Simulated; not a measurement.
# BeTe: a single-point run

Wanted: a converged single-point run for BeTe, and a check of what comes out. The structure is shown as the input types it. The cell is built on a prototype (rocksalt) and needn't be the phase found in nature.

Method: density functional or hybrid calculation with the settings of its input, plane waves (as first typed).

## (1) The system as given

The structure is cubic, space group Fm-3m (No. 225). The conventional cell has a = 5.366 Å, b = 5.366 Å, c = 5.366 Å, α = 90.00°, β = 90.00°, γ = 90.00°. Around Be (site symmetry m-3m) lie 6 Te at 2.68 Å. Te (site symmetry m-3m) is surrounded by 6 Be at 2.68 Å.

Coordinates:

```
Be Te
1.0
     0.00000    2.68323    2.68323
     2.68323    0.00000    2.68323
     2.68323    2.68323    0.00000
Be Te
1 1
Direct
  0.00000 0.00000 0.00000
  0.50000 0.50000 0.50000
```

## (2) The calculation

input.yaml

```yaml
crystal:
  lattice:
    - [0.0, 2.6832298771, 2.6832298771]
    - [2.6832298771, 0.0, 2.6832298771]
    - [2.6832298771, 2.6832298771, 0.0]
  atoms:
    - { symbol: Be, position: [0.0, 0.0, 0.0] }
    - { symbol: Te, position: [0.5, 0.5, 0.5] }
kpoints:
  mp_grid: { grid: [6, 6, 6] }
hamiltonian:
  xc: r2scan
scf:
  occupations: { method: fermi_dirac, width: 0.02 }
  n_extra_bands: 4
  max_iter: 71
output:
  forces: true
  stress: true
  eigenvalues: true
basis:
  ecutwfc: 40
```

Launch:

```
dft run input.yaml --threads 4 --pin off --max-ram 3686MiB --backend cpu --events-out ev --progress --plain --runs-dir out
```

**Question.** How will this run end, and is anything wrong with its input?

The SCF settled after 10 cycles, but the program rejected the state: the PAW expansion on Te puts 2.01 electrons into one spin orbital, where Pauli's rule allows one and the program refuses over 2. Such a state lies outside what the potentials can describe, so there is no result.

The suspect setting: basis.ecutwfc is 40. The cutoff lies far under what these potentials need. The potentials' recommended cutoff is 500 eV.

Remedy: delete basis.ecutwfc (the default then holds).

Time and hardware: the run behind this (2 atoms in its input) lasted 0.54 s of wall time on 4 threads of Arm Neoverse N1. The host was shared, and the program was a development build.
